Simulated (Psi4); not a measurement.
# PBE0/def2-SVP (core potential, sweep point 5) run of C2H5I (iodoethane)

What is the vertical ionisation energy of C2H5I (iodoethane) at PBE0/def2-SVP (core potential, sweep point 5)? 

The results are computed with Psi4 1.11.

4 further runs of the same task are left out: 4 set aside as unsound or not needed.

**1. The molecule**

C2H5I has 8 atoms, charge 0, and is taken as a singlet. SMILES: `CCI`. Geometry: relaxed at PBE0-D4/def2-TZVP.

Bond lengths: C1–C2 1.507 Å, C2–I3 2.149 Å, C1–H4 1.095 Å, C1–H5 1.091 Å, C1–H6 1.091 Å, C2–H7 1.088 Å, C2–H8 1.088 Å. Some angles: C1–C2–I3 112.1°, C1–C2–H7 112.7°, C1–C2–H8 112.7°, I3–C2–H7 104.7°, I3–C2–H8 104.7°, C2–C1–H4 109.4°, C2–C1–H5 111.5°, C2–C1–H6 111.5°, H7–C2–H8 109.2°, H4–C1–H5 108.1°.

**2. A single-point energy at PBE0/def2-SVP (core potential, sweep point 5)**

Contents of c2h5i.in:

```
memory 1600 MB

molecule molecule1 {
  C     -0.94522211     1.10016076    -0.56657769
  C      0.47743931    -1.19793518     0.32886904
  I      3.99765892    -0.21911374     2.10173450
  H     -2.71886236     0.50710801    -1.45321829
  H      0.14082239     2.16643872    -1.95701927
  H     -1.40187443     2.36272457     0.99775650
  H      0.99941946    -2.45823133    -1.20899008
  H     -0.54938118    -2.26115179     1.75748309
  units au
  symmetry c1
}

set {
  basis def2-SVP
  puream true
  scf_type pk
  dft_radial_points 75
  dft_spherical_points 302
}

energy("pbe0")
print_variables()
```

Command:

```bash
$ psi4 -n 1 c2h5i.in c2h5i.out
```

c2h5i.out:

```text
Psi4 1.11 release

   => Loading Basis Set <=

    Name: DEF2-SVP
    Role: ORBITAL
    Keyword: BASIS

    !!!  WARNING: ECP capability is in beta. Please check occupations closely.  !!!

         ---------------------------------------------------------
                                   SCF
                              RKS Reference
                        1 Threads,   1525 MiB Core
         ---------------------------------------------------------

  ==> Geometry <==

    Molecular point group: c1
    Full point group: C1

    Geometry (in Bohr), charge = 0, multiplicity = 1:

       Center              X                  Y                   Z               Mass
    ------------   -----------------  -----------------  -----------------  -----------------
         C           -4.139645685911     1.283947970252    -2.246598121215    12.000000000000
         C           -2.716984265911    -1.014147969748    -1.351151391215    12.000000000000
         I            0.803235344089    -0.035326529748     0.421714068785   126.904471900000
         H           -5.913285935911     0.690895220252    -3.133238721215     1.007825032230
         H           -3.053601185911     2.350225930252    -3.637039701215     1.007825032230
         H           -4.596298005911     2.546511780252    -0.682263931215     1.007825032230
         H           -2.195004115911    -2.274444119748    -2.889010511215     1.007825032230
         H           -3.743804755911    -2.077364579748     0.077462658785     1.007825032230

  Running in c1 symmetry.

  Rotational constants: A =      0.98884  B =      0.09983  C =      0.09387 [cm^-1]
  Rotational constants: A =  29644.75953  B =   2992.94777  C =   2814.12634 [MHz]
  Nuclear repulsion =  121.359122360299111

  Charge       = 0
  Multiplicity = 1
  Electrons    = 42
  Nalpha       = 21
  Nbeta        = 21

  ==> Algorithm <==

  SCF Algorithm Type is PK.
  DIIS enabled.
  MOM disabled.
  Fractional occupation disabled.
  Guess Type is SAD.
  Energy threshold   = 1.00e-06
  Density threshold  = 1.00e-06
  Integral threshold = 1.00e-12

  ==> Primary Basis <==

  Basis Set: DEF2-SVP
    Blend: DEF2-SVP
    Number of shells: 37
    Number of basis functions: 79
    Number of Cartesian functions: 83
    Spherical Harmonics?: true
    Max angular momentum: 2

  Core potential: DEF2-SVP
    Number of shells: 4
    Number of ECP primitives: 29
    Number of ECP core electrons: 28
    Max angular momentum: 3

  ==> DFT Potential <==

   => LibXC <=

    Version 7.1.2

   => Composite Functional: PBE0 <=

    PBE0 Hyb-GGA Exchange-Correlation Functional

    Deriv               =              1
    GGA                 =           TRUE
    Meta                =          FALSE

    Exchange Hybrid     =           TRUE
    MP2 Hybrid          =          FALSE

   => Exchange Functionals <=

    0.7500   Perdew, Burke & Ernzerhof

   => Exact (HF) Exchange <=

    0.2500               HF

   => Correlation Functionals <=

    1.0000   Perdew, Burke & Ernzerhof

   => LibXC Density Thresholds  <==

    XC_HYB_GGA_XC_PBEH:  1.00E-15

   => Molecular Quadrature <=

    Radial Scheme          =       TREUTLER
    Pruning Scheme         =           NONE
    Nuclear Scheme         =       TREUTLER

    Blocking Scheme        =         OCTREE
    BS radius alpha        =              1
    Pruning alpha          =              1
    Radial Points          =             75
    Spherical Points       =            302
    Total Points           =         170797
    Total Blocks           =           1332
    Max Points             =            256
    Max Functions          =             79
    Weights Tolerance      =       1.00E-15

  ==> Integral Setup <==

  Using in-core PK algorithm.
   Calculation information:
      Number of atoms:                   8
      Number of AO shells:              37
      Number of primitives:             72
      Number of atomic orbitals:        83
      Number of basis functions:        79

      Integral cutoff                 1.00e-12
      Number of threads:                 1

  Performing in-core PK
  Using 9988760 doubles for integral storage.
  We computed 241182 shell quartets total.
  Whereas there are 247456 unique shell quartets.

  ==> DiskJK: Disk-Based J/K Matrices <==

    J tasked:                  Yes
    K tasked:                  Yes
    wK tasked:                  No
    Memory [MiB]:              794
    Schwarz Cutoff:          1E-12

  Cached 100.0% of DFT collocation blocks in 0.342 [GiB].

  Minimum eigenvalue in the overlap matrix is 4.0698638432E-03.
  Reciprocal condition number of the overlap matrix is 7.0751686453E-04.
    Using symmetric orthogonalization.

  ==> Pre-Iterations <==

  SCF Guess: Superposition of Atomic Densities via on-the-fly atomic UHF (no occupation information).

   -------------------------
    Irrep   Nso     Nmo
   -------------------------
     A         79      79
   -------------------------
    Total      79      79
   -------------------------

  ==> Iterations <==

                        Total Energy        Delta E     RMS |[F,P]|

   @RKS iter SAD:  -373.61410266395887   -3.73614e+02   0.00000e+00
   @RKS iter   1:  -376.50240590985413   -2.88830e+00   8.77532e-03 ADIIS/DIIS
   @RKS iter   2:  -376.48305373901957    1.93522e-02   9.26535e-03 ADIIS/DIIS
   @RKS iter   3:  -376.76704780126778   -2.83994e-01   1.70533e-03 ADIIS/DIIS
   @RKS iter   4:  -376.77748660226791   -1.04388e-02   3.51142e-04 ADIIS/DIIS
   @RKS iter   5:  -376.77784294315353   -3.56341e-04   1.25582e-04 ADIIS/DIIS
   @RKS iter   6:  -376.77789194409826   -4.90009e-05   1.64208e-05 DIIS
   @RKS iter   7:  -376.77789278330391   -8.39206e-07   3.96268e-06 DIIS
   @RKS iter   8:  -376.77789283792561   -5.46217e-08   6.26517e-07 DIIS
  Energy and wave function converged.

  ==> Post-Iterations <==

   Electrons on quadrature grid:
      Ntotal   =   41.9999365268 ; deviation = -6.347e-05

    Orbital Energies [Eh]
    ---------------------

    Doubly Occupied:

       1A    -10.285412     2A    -10.242726     3A     -6.885679
       4A     -4.903095     5A     -4.888463     6A     -4.888315
       7A     -1.929894     8A     -1.925210     9A     -1.925063
      10A     -1.912530    11A     -1.912529    12A     -0.811399
      13A     -0.702946    14A     -0.622245    15A     -0.486596
      16A     -0.453303    17A     -0.418381    18A     -0.384239
      19A     -0.342700    20A     -0.262635    21A     -0.261471

    Virtual:

      22A     -0.019130    23A      0.073002    24A      0.114417
      25A      0.117006    26A      0.140625    27A      0.153129
      28A      0.206062    29A      0.299744    30A      0.357699
      31A      0.360788    32A      0.379846    33A      0.416636
      34A      0.420105    35A      0.429295    36A      0.438669
      37A      0.477672    38A      0.502912    39A      0.508859
      40A      0.612787    41A      0.649704    42A      0.663522
      43A      0.680428    44A      0.689761    45A      0.693865
      46A      0.707359    47A      0.726606    48A      0.733808
      49A      0.891584    50A      0.997190    51A      1.150757
      52A      1.189346    53A      1.347748    54A      1.515680
      55A      1.535534    56A      1.707450    57A      1.741647
      58A      1.751101    59A      1.784260    60A      1.821577
      61A      1.845798    62A      1.857618    63A      1.955453
      64A      2.047466    65A      2.162612    66A      2.249005
      67A      2.362275    68A      2.443855    69A      2.502256
      70A      2.567563    71A      2.747490    72A      2.850996
      73A      2.964270    74A      2.978236    75A      3.021164
      76A     18.624968    77A     18.637224    78A     18.921574
      79A     55.894380

    Final Occupation by Irrep:
              A
    DOCC [    21 ]
    NA   [    21 ]
    NB   [    21 ]

  @RKS Final Energy:  -376.77789283792561

   => Energetics <=

    Nuclear Repulsion Energy =            121.3591223602991107
    One-Electron Energy =                -864.7344577644696528
    Two-Electron Energy =                 393.1199249206780451
    DFT Exchange-Correlation Energy =     -26.5224823544331088
    Empirical Dispersion Energy =           0.0000000000000000
    VV10 Nonlocal Energy =                  0.0000000000000000
    Total Energy =                       -376.7778928379256058

Computation Completed

Properties will be evaluated at   0.000000,   0.000000,   0.000000 [a0]

Properties computed using the SCF density matrix

 Multipole Moments:

 ------------------------------------------------------------------------------------
     Multipole            Electronic (a.u.)      Nuclear  (a.u.)        Total (a.u.)
 ------------------------------------------------------------------------------------

 L = 1.  Multiply by 2.5417464519 to convert [e a0] to [Debye]
 Dipole X            :         39.8899479          -40.5608901           -0.6709422
 Dipole Y            :         -2.0820081            1.9714610           -0.1105471
 Dipole Z            :         20.9647822          -21.3077356           -0.3429534
 Magnitude           :                                                    0.7615781

 ------------------------------------------------------------------------------------

	total time  =          6 seconds =       0.10 minutes

  Variable Map:
  ----------------------------------------------------------------------------
  "CURRENT ENERGY"              =>    -376.777892837926
  "CURRENT REFERENCE ENERGY"    =>    -376.777892837926
  "DD SOLVATION ENERGY"         =>       0.000000000000
  "DFT FUNCTIONAL TOTAL ENERGY" =>    -376.777892837926
  "DFT TOTAL ENERGY"            =>    -376.777892837926
  "DFT VV10 ENERGY"             =>       0.000000000000
  "DFT XC ENERGY"               =>     -26.522482354433
  "GRID ELECTRONS ALPHA"        =>      20.999968263392
  "GRID ELECTRONS BETA"         =>      20.999968263392
  "GRID ELECTRONS TOTAL"        =>      41.999936526785
  "NUCLEAR REPULSION ENERGY"    =>     121.359122360299
  "ONE-ELECTRON ENERGY"         =>    -864.734457764470
  "PCM POLARIZATION ENERGY"     =>       0.000000000000
  "PE ENERGY"                   =>       0.000000000000
  "SCF ITERATION ENERGY"        =>    -376.777892837926
  "SCF ITERATIONS"              =>       8.000000000000
  "SCF TOTAL ENERGY"            =>    -376.777892837926
  "TWO-ELECTRON ENERGY"         =>     393.119924920678
  "XC GRID RADIAL POINTS"       =>      75.000000000000
  "XC GRID SPHERICAL POINTS"    =>     302.000000000000
  "XC GRID TOTAL POINTS"        =>  170797.000000000000

  Array Variable Map:
  ----------------------------------------------------------------------------
  "CURRENT DIPOLE"              =>      -0.670942239832 ... -0.342953356684 1 by 3
  "SCF DIPOLE"                  =>      -0.670942239832 ... -0.342953356684 1 by 3
  "SCF TOTAL ENERGIES"          =>    -373.614102663959 ... -376.777892837926 1 by 9

    Psi4 run time: 0:00:06.17
```

Wall time 8.1 s (1 thread of Intel Xeon at 2.70GHz, shared host); peak memory 0.63 GiB.

[end of part 1 of 2]
